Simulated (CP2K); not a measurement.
**PM6 run of As4 (Arsenic tetramer)**

What is the energy difference between two shapes of As4 (Arsenic tetramer) at PM6? 

The results are computed with CP2K 2026.2.

2 further runs of the same task are left out: 2 set aside as unsound or not needed.

## Step 1: Starting point

The species is As4 (4 atoms), meant as a singlet with charge 0. As SMILES, `[As]12[As]3[As]1[As]23`. The shape comes from GFN2-xTB, which is rough for such elements, and wasn't checked as a minimum.

Bond lengths: As1–As2 2.385 Å, As1–As3 2.387 Å, As2–As3 2.387 Å, As1–As4 2.389 Å, As2–As4 2.386 Å, As3–As4 2.385 Å. Some angles: As1–As2–As3 60.0°, As1–As2–As4 60.1°, As3–As2–As4 60.0°, As2–As1–As3 60.0°, As2–As1–As4 60.0°, As3–As1–As4 59.9°, As1–As3–As2 59.9°, As1–As3–As4 60.1°, As2–As3–As4 60.0°, As1–As4–As2 59.9°.

## Step 2: Energy and forces at PM6

File gas.inp:

```
&GLOBAL
    PROJECT_NAME gas
    RUN_TYPE ENERGY_FORCE
    PRINT_LEVEL MEDIUM
&END

&FORCE_EVAL
    METHOD Quickstep
    &DFT
        &QS
            METHOD PM6
            EPS_DEFAULT 1.0E-10
            &SE
                &COULOMB
                    CUTOFF [angstrom] 50
                    RC_RANGE [angstrom] 0
                &END
                &EXCHANGE
                    CUTOFF [angstrom] 50
                    RC_RANGE [angstrom] 0
                &END
            &END
        &END
        &POISSON
            PERIODIC NONE
            POISSON_SOLVER ANALYTIC
        &END
        &SCF
            SCF_GUESS ATOMIC
            EPS_SCF 1.0E-07
            MAX_SCF 30
            &OT
                MINIMIZER CG
                PRECONDITIONER FULL_SINGLE_INVERSE
            &END
            &OUTER_SCF
                EPS_SCF 1.0E-07
                MAX_SCF 5
            &END
        &END
        &PRINT
            &MOMENTS
                PERIODIC F
                REFERENCE COM
                MAX_MOMENT 1
            &END
            &MO_CUBES
                NLUMO 3
                NHOMO -1
                WRITE_CUBE F
            &END
            &HIRSHFELD OFF
            &END
        &END
    &END
    &SUBSYS
        &CELL
            ABC 18.3 18.3 18
            PERIODIC NONE
        &END
        &COORD
            UNIT bohr
            As     0.7578558    -1.9293537     1.8260235
            As    -0.4539122     2.3819620     1.3198225
            As    -2.3109272    -0.8018108    -1.2809320
            As     2.0069836     0.3492025    -1.8649140
        &END
        &TOPOLOGY
            &CENTER_COORDINATES
            &END
        &END
    &END
    &PRINT
        &FORCES ON
        &END
    &END
&END
```

Launch:

```console
OMP_NUM_THREADS=1 cp2k.psmp -i gas.inp > gas.out 2>&1
```

Standard output:

```text
CP2K| version string:                                       CP2K version 2026.2
[...]
 GLOBAL| Method name                                                        CP2K
[...]
 GLOBAL| Run type                                                   ENERGY_FORCE
[...]
                             - Atoms:                                          4
[...]
                             - Spherical basis functions:                     36
[...]
 Number of electrons:                                                         20
[...]
     1 OT CG       0.80E-01    0.0     0.19105750       -16.3957187636 -1.64E+01
[...]
    13 OT CG       0.38E+00    0.0     0.00000008       -18.4399546892 -2.98E-12
  *** SCF run converged in    13 steps ***
  Core-core repulsion energy [eV]:                            691.46161883891409
  Core Hamiltonian energy [eV]:                              -813.80151838618247
  Two-electron integral energy [eV]:                         -758.87357159751650
  Electronic energy [eV]:                                   -1193.23830418494049
  Total energy [eV]:                                         -501.77668534602657
  Atomic reference energy [eV]:                               504.25530595241980
  Heat of formation [kcal/mol]:                                57.15835357950709
[...]
 SE_DIPOLE| Moment [Debye]          0.00171907      -0.00220970       0.00033914
 SE_DIPOLE| Derivative [a.u.]       0.00000000       0.00000000       0.00000000
 *** WARNING in qs_scf_post_se.F:140 :: Printing of MO cube files not ***
 *** implemented for Semi-Empirical method.                           ***
 ENERGY| Total FORCE_EVAL ( QS ) energy [hartree]            -18.439954689226198
 FORCES| Atomic forces [hartree/bohr]
 FORCES|   Atom     x               y               z               |f|
 FORCES|      1  1.27251368E-02 -3.20167514E-02  2.98913497E-02   4.56124354E-02
 FORCES|      2 -7.69445707E-03  3.97289035E-02  2.18484926E-02   4.59885537E-02
 FORCES|      3 -3.85250440E-02 -1.33126075E-02 -2.10911943E-02   4.58938232E-02
 FORCES|      4  3.34943642E-02  5.60045543E-03 -3.06486479E-02   4.57446954E-02
 FORCES| Sum     2.49800181E-16  2.77555756E-17 -2.22044605E-16
 FORCES| Total atomic force                                       3.35371896E-16
[...]
```

Run time: 1.8 s. Hardware: 1 thread of Intel Xeon Platinum 8259CL at 2.50GHz (Skylake/Cascade Lake), shared host; peak memory 0.19 GiB.

## Step 3: The distorted shape, same level

File run.inp:

```
&FORCE_EVAL
  METHOD QS
  &DFT
    &QS
      METHOD PM6
      EPS_DEFAULT 1.0E-10
      &SE
        &COULOMB
          CUTOFF [angstrom] 50
          RC_RANGE [angstrom] 0
        &END COULOMB
        &EXCHANGE
          CUTOFF [angstrom] 50
          RC_RANGE [angstrom] 0
        &END EXCHANGE
      &END SE
    &END QS
    &POISSON
      PERIODIC NONE
      POISSON_SOLVER ANALYTIC
    &END POISSON
    &SCF
      SCF_GUESS ATOMIC
      EPS_SCF 1.0E-07
      MAX_SCF 30
      &OT
        MINIMIZER CG
        PRECONDITIONER FULL_SINGLE_INVERSE
      &END OT
      &OUTER_SCF
        EPS_SCF 1.0E-07
        MAX_SCF 5
      &END OUTER_SCF
    &END SCF
    &PRINT
      &MOMENTS
        PERIODIC F
        REFERENCE COM
        MAX_MOMENT 1
      &END MOMENTS
      &MO_CUBES
        NLUMO 3
        NHOMO -1
        WRITE_CUBE F
      &END MO_CUBES
      &HIRSHFELD OFF
      &END HIRSHFELD
    &END PRINT
  &END DFT
  &SUBSYS
    &CELL
      ABC 18.3 18.4 18.3
      PERIODIC NONE
    &END CELL
    &COORD
      UNIT bohr
      As     1.3715632    -2.1548453     2.4473654
      As    -0.4539122     2.3819620     1.3198225
      As    -2.3109272    -0.8018108    -1.2809320
      As     2.0069836     0.3492025    -1.8649140
    &END COORD
    &TOPOLOGY
      &CENTER_COORDINATES
      &END CENTER_COORDINATES
    &END TOPOLOGY
  &END SUBSYS
  &PRINT
    &FORCES ON
    &END FORCES
  &END PRINT
&END FORCE_EVAL

&GLOBAL
  PROJECT run
  RUN_TYPE ENERGY_FORCE
  PRINT_LEVEL MEDIUM
&END GLOBAL
```

Launch:

```console
OMP_NUM_THREADS=1 cp2k.psmp -i run.inp > run.out 2>&1
```

Standard output:

```text
CP2K| version string:                                       CP2K version 2026.2
[...]
 GLOBAL| Method name                                                        CP2K
[...]
 GLOBAL| Run type                                                   ENERGY_FORCE
[...]
                             - Atoms:                                          4
[...]
                             - Spherical basis functions:                     36
[...]
 Number of electrons:                                                         20
[...]
     1 OT CG       0.80E-01    0.0     0.18157129       -16.5385212387 -1.65E+01
[...]
    18 OT CG       0.37E+00    0.0     0.00000010       -18.4156232431 -2.20E-12
  *** SCF run converged in    18 steps ***
  Core-core repulsion energy [eV]:                            661.36432002619676
  Core Hamiltonian energy [eV]:                              -807.45642478623586
  Two-electron integral energy [eV]:                         -710.04497652936629
  Electronic energy [eV]:                                   -1162.47891305091912
  Total energy [eV]:                                         -501.11459302472218
  Atomic reference energy [eV]:                               504.25530595241980
  Heat of formation [kcal/mol]:                                72.42656643377764
[...]
 SE_DIPOLE| Moment [Debye]          0.24763338      -0.67448301       0.62461414
 SE_DIPOLE| Derivative [a.u.]       0.00000000       0.00000000       0.00000000
 *** WARNING in qs_scf_post_se.F:140 :: Printing of MO cube files not ***
 *** implemented for Semi-Empirical method.                           ***
 ENERGY| Total FORCE_EVAL ( QS ) energy [hartree]            -18.415623243064207
 FORCES| Atomic forces [hartree/bohr]
 FORCES|   Atom     x               y               z               |f|
 FORCES|      1 -3.39050758E-02  4.76822722E-02 -5.70529280E-02   8.17201923E-02
 FORCES|      2  6.14993698E-03 -1.20444491E-02  2.02891092E-02   2.43831588E-02
 FORCES|      3  1.54529186E-02 -1.85907114E-02  2.40674734E-02   3.41123221E-02
 FORCES|      4  1.23022201E-02 -1.70471117E-02  1.26963454E-02   2.45590273E-02
 FORCES| Sum     2.77555756E-17  2.22044605E-16  0.00000000E+00
 FORCES| Total atomic force                                       2.23772605E-16
[...]
```

Wall time 2 s (1 thread of Intel Xeon Platinum 8259CL at 2.50GHz (Skylake/Cascade Lake), shared host); peak memory 0.19 GiB.

## Step 4: What came out

At PM6:

```
                                                  quantity          value
                                 first shape: total energy   -18.43995 Eh
                                first shape: dipole moment         0.00 D
    first shape: heat of formation at this unrelaxed shape  57.2 kcal/mol
                     first shape: largest force on an atom     2.365 eV/Å
                             distorted shape: total energy   -18.41562 Eh
                            distorted shape: dipole moment         0.95 D
distorted shape: heat of formation at this unrelaxed shape  72.4 kcal/mol
                 distorted shape: largest force on an atom     4.202 eV/Å
                    energy change with the atoms displaced       0.662 eV
```

With the atoms displaced the energy rises by 0.66 eV (63.9 kJ/mol). The first shape isn't relaxed at this level, so the change isn't measured from a minimum. The largest force (first shape) is 2.36 eV/Å: the shape isn't a stationary point for this species at this level.
